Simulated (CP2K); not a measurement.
# C2H7SSb (SMILES C[S][SbH][CH3]) at GFN2-xTB

What is the vertical ionisation energy of C2H7SSb at GFN2-xTB? 

The results are computed with CP2K 2026.2.

2 further runs of the same task are left out: 2 set aside as unsound or not needed.

### Step 1. The molecule

C2H7SSb: 11 atoms, total charge 0, spin state singlet. As SMILES, `C[S][SbH][CH3]`. The shape comes from GFN2-xTB, which is rough for such elements, and wasn't checked as a minimum. This is one conformer, not always the lowest.

Bond lengths: C1–S2 1.819 Å, S2–Sb3 2.429 Å, Sb3–C4 2.176 Å, C1–H5 1.086 Å, C1–H6 1.086 Å, C1–H7 1.084 Å, Sb3–H8 1.702 Å, C4–H9 1.084 Å, C4–H10 1.085 Å, C4–H11 1.084 Å. Some angles: C1–S2–Sb3 99.7°, S2–Sb3–C4 94.6°, S2–C1–H5 110.0°, S2–C1–H6 110.2°, S2–C1–H7 106.5°, S2–Sb3–H8 88.1°, C4–Sb3–H8 91.6°, Sb3–C4–H9 109.4°, Sb3–C4–H10 110.0°, Sb3–C4–H11 109.2°.

### Step 2. Energy and forces at GFN2-xTB

calc.inp

```
&GLOBAL
 PROJECT_NAME calc
 RUN_TYPE ENERGY_FORCE
 PRINT_LEVEL MEDIUM
&END GLOBAL

&FORCE_EVAL
 METHOD QS
 &DFT
  ! Quickstep
  &QS
   METHOD XTB
   EPS_DEFAULT 1.0E-10
   &XTB
    GFN_TYPE TBLITE
    &TBLITE
     METHOD GFN2
    &END TBLITE
    CHECK_ATOMIC_CHARGES F
   &END XTB
  &END QS
  ! no periodic images
  &POISSON
   PERIODIC NONE
   POISSON_SOLVER ANALYTIC
  &END POISSON
  ! SCF settings
  &SCF
   SCF_GUESS ATOMIC
   EPS_SCF 1.0E-06
   MAX_SCF 150
   ADDED_MOS 2
   &DIAGONALIZATION
    ALGORITHM STANDARD
   &END DIAGONALIZATION
   &MIXING
    METHOD DIRECT_P_MIXING
    ALPHA 0.4
   &END MIXING
   &SMEAR ON
    METHOD FERMI_DIRAC
    ELECTRONIC_TEMPERATURE [K] 300
   &END SMEAR
  &END SCF
  &PRINT
   &MOMENTS
    PERIODIC F
    REFERENCE COM
    MAX_MOMENT 1
   &END MOMENTS
   &MO ON
    ENERGIES T
    OCCUPATION_NUMBERS T
    NDIGITS 6
    &EACH
     QS_SCF 0
    &END EACH
    ADD_LAST NUMERIC
   &END MO
   &HIRSHFELD OFF
   &END HIRSHFELD
  &END PRINT
 &END DFT
 ! structure
 &SUBSYS
  &CELL
   ABC 13.5 15 13.7
   PERIODIC NONE
  &END CELL
  &COORD
   C     -0.969640     1.939720     0.109020
   S     -1.130170     0.427070     1.107330
   Sb     1.156880    -0.382460     0.992660
   C      0.820890    -1.604840    -0.776380
   H     -0.737380     1.681800    -0.919970
   H     -0.201680     2.584720     0.525390
   H     -1.930620     2.440110     0.151720
   H      0.696070    -1.658070     2.020730
   H      1.538710    -2.416530    -0.793790
   H      0.942630    -1.004450    -1.671420
   H     -0.185690    -2.007070    -0.745290
  &END COORD
  &TOPOLOGY
   &CENTER_COORDINATES
   &END CENTER_COORDINATES
  &END TOPOLOGY
 &END SUBSYS
 &PRINT
  &FORCES ON
  &END FORCES
 &END PRINT
&END FORCE_EVAL
```

Run with:

```sh
$ OMP_NUM_THREADS=1 cp2k.psmp calc.inp > calc.out
```

The program printed:

```text
CP2K| version string:                                       CP2K version 2026.2
[...]
 GLOBAL| Method name                                                        CP2K
[...]
 GLOBAL| Run type                                                   ENERGY_FORCE
[...]
                             - Atoms:                                         11
[...]
                             - Spherical basis functions:                     33
[...]
 Number of electrons:                                                         26
[...]
  *** SCF run converged in    21 steps ***
[...]
  Fermi energy:                                                -0.26483648106413
[...]
 TB_DIPOLE| Moment [Debye]          2.41418137       0.46372247      -0.81345972
 TB_DIPOLE| Derivative [a.u.]       0.00000000       0.00000000       0.00000000
[...]
 ENERGY| Total FORCE_EVAL ( QS ) energy [hartree]            -13.314230775064422
 FORCES| Atomic forces [hartree/bohr]
 FORCES|   Atom     x               y               z               |f|
 FORCES|      1 -7.97945426E-05 -4.88791864E-05 -5.73382304E-05   1.09745235E-04
 FORCES|      2  7.12172038E-05  9.26489449E-05 -9.13905691E-05   1.48350778E-04
 FORCES|      3 -1.04307186E-05 -1.97474991E-04 -1.41001180E-04   2.42871375E-04
 FORCES|      4 -1.54599453E-04 -1.80942348E-04  2.90808097E-04   3.75779821E-04
 FORCES|      5  4.65466431E-05  1.00318711E-05  1.17375348E-04   1.26665705E-04
 FORCES|      6  3.40904451E-05 -1.13919669E-05  3.64232405E-05   5.11721390E-05
 FORCES|      7 -7.64729136E-05  1.94890674E-05 -2.84382526E-05   8.38848286E-05
 FORCES|      8  6.46088578E-05  4.23424401E-05 -2.70558508E-05   8.18486762E-05
 FORCES|      9  9.83126190E-05  5.36375698E-05  6.15469825E-05   1.27790418E-04
 FORCES|     10  1.39906507E-04  2.62321694E-04 -2.12563165E-04   3.65471752E-04
 FORCES|     11 -1.33384648E-04 -4.17830951E-05  5.16335789E-05   1.49007778E-04
 FORCES| Sum     6.90094683E-17  1.26702576E-16  4.49537326E-17
 FORCES| Total atomic force                                       1.51118125E-16
[...]
```

It took 1.3 s on 1 thread of Intel Xeon Platinum 8259CL at 2.50GHz (Skylake/Cascade Lake), shared host; peak memory 0.19 GiB.

### Step 3. The doublet cation, same level

Edit calc.inp of step 2 so:

```diff
@@ -1,3 +1,3 @@
 &GLOBAL
- PROJECT_NAME calc
+ PROJECT calc
  RUN_TYPE ENERGY_FORCE
@@ -7,5 +7,7 @@
 &FORCE_EVAL
- METHOD QS
+ METHOD QUICKSTEP
  &DFT
-  ! Quickstep
+  CHARGE 1
+  MULTIPLICITY 2
+  UKS T
   &QS
@@ -21,3 +23,2 @@
   &END QS
-  ! no periodic images
   &POISSON
@@ -26,3 +27,2 @@
   &END POISSON
-  ! SCF settings
   &SCF
@@ -31,3 +31,3 @@
    MAX_SCF 150
-   ADDED_MOS 2
+   ADDED_MOS 8
    &DIAGONALIZATION
@@ -63,3 +63,2 @@
  &END DFT
- ! structure
  &SUBSYS
```

Run with:

```sh
$ OMP_NUM_THREADS=1 cp2k.psmp -i calc.inp > calc.out 2>&1
```

The program printed:

```text
CP2K| version string:                                       CP2K version 2026.2
[...]
 GLOBAL| Method name                                                        CP2K
[...]
 GLOBAL| Run type                                                   ENERGY_FORCE
[...]
                             - Atoms:                                         11
[...]
                             - Spherical basis functions:                     33
[...]
 Number of electrons:                                                         13
[...]
  *** SCF run converged in    24 steps ***
[...]
  Fermi energy:                                                -0.57493095093362
[...]
 TB_DIPOLE| Moment [Debye]         -1.38910538       1.00509187      -2.04006306
 TB_DIPOLE| Derivative [a.u.]       0.00000000       0.00000000       0.00000000
[...]
 ENERGY| Total FORCE_EVAL ( QS ) energy [hartree]            -12.849284284465332
 FORCES| Atomic forces [hartree/bohr]
 FORCES|   Atom     x               y               z               |f|
 FORCES|      1 -5.25087762E-03 -6.57098061E-03  2.66878733E-03   8.82450722E-03
 FORCES|      2 -1.34459520E-03  1.08450268E-02 -2.53010788E-03   1.12171292E-02
 FORCES|      3  4.98853305E-03 -7.09705898E-03  6.17634186E-03   1.06489862E-02
 FORCES|      4 -1.86689869E-03 -1.01941907E-03 -9.64508083E-03   9.87684718E-03
 FORCES|      5  9.61384394E-04  1.33009345E-05 -6.03457706E-04   1.13516434E-03
 FORCES|      6  4.23612737E-04 -2.61719370E-04  5.34287178E-04   7.30347567E-04
 FORCES|      7 -9.84222442E-04  1.50162022E-03 -4.59837537E-04   1.85337737E-03
 FORCES|      8  1.25933821E-03  1.71448714E-03  5.57616151E-04   2.19916681E-03
 FORCES|      9  1.92622888E-03  4.40084274E-04  2.45414217E-03   3.15068971E-03
 FORCES|     10  1.06377645E-03  1.05208638E-03 -9.64495020E-04   1.78010020E-03
 FORCES|     11 -1.17627977E-03 -6.17427728E-04  1.81180428E-03   2.24666105E-03
 FORCES| Sum     2.05998413E-17 -3.06829215E-17  4.22838847E-17
 FORCES| Total atomic force                                       5.61580096E-17
[...]
```

Wall time 1.6 s (1 thread of Intel Xeon Platinum 8259CL at 2.50GHz (Skylake/Cascade Lake), shared host); peak memory 0.19 GiB.

### Step 4. What came out

At GFN2-xTB:

```
                                                  quantity         value
                             singlet C2H7SSb: total energy  -13.31423 Eh
singlet C2H7SSb: dipole moment (from atomic charges alone)        2.59 D
                              singlet C2H7SSb: HOMO energy      -9.66 eV
                              singlet C2H7SSb: LUMO energy      -6.31 eV
                            singlet C2H7SSb: HOMO–LUMO gap       3.35 eV
                 singlet C2H7SSb: largest force on an atom    0.019 eV/Å
                              doublet cation: total energy  -12.84928 Eh
        doublet cation: HOMO energy (highest over α and β)     -15.81 eV
         doublet cation: LUMO energy (lowest over α and β)     -15.49 eV
                  doublet cation: largest force on an atom    0.577 eV/Å
        vertical ionisation energy (to the doublet cation)     12.652 eV
```

In words: Removing an electron at fixed nuclei costs 12.65 eV (292 kcal/mol). xTB total energies overstate such differences by several eV unless an empirical shift is taken off; none is applied here. The dipole (singlet C2H7SSb) comes from point charges on the atoms alone, without atomic dipoles, so it is partial.
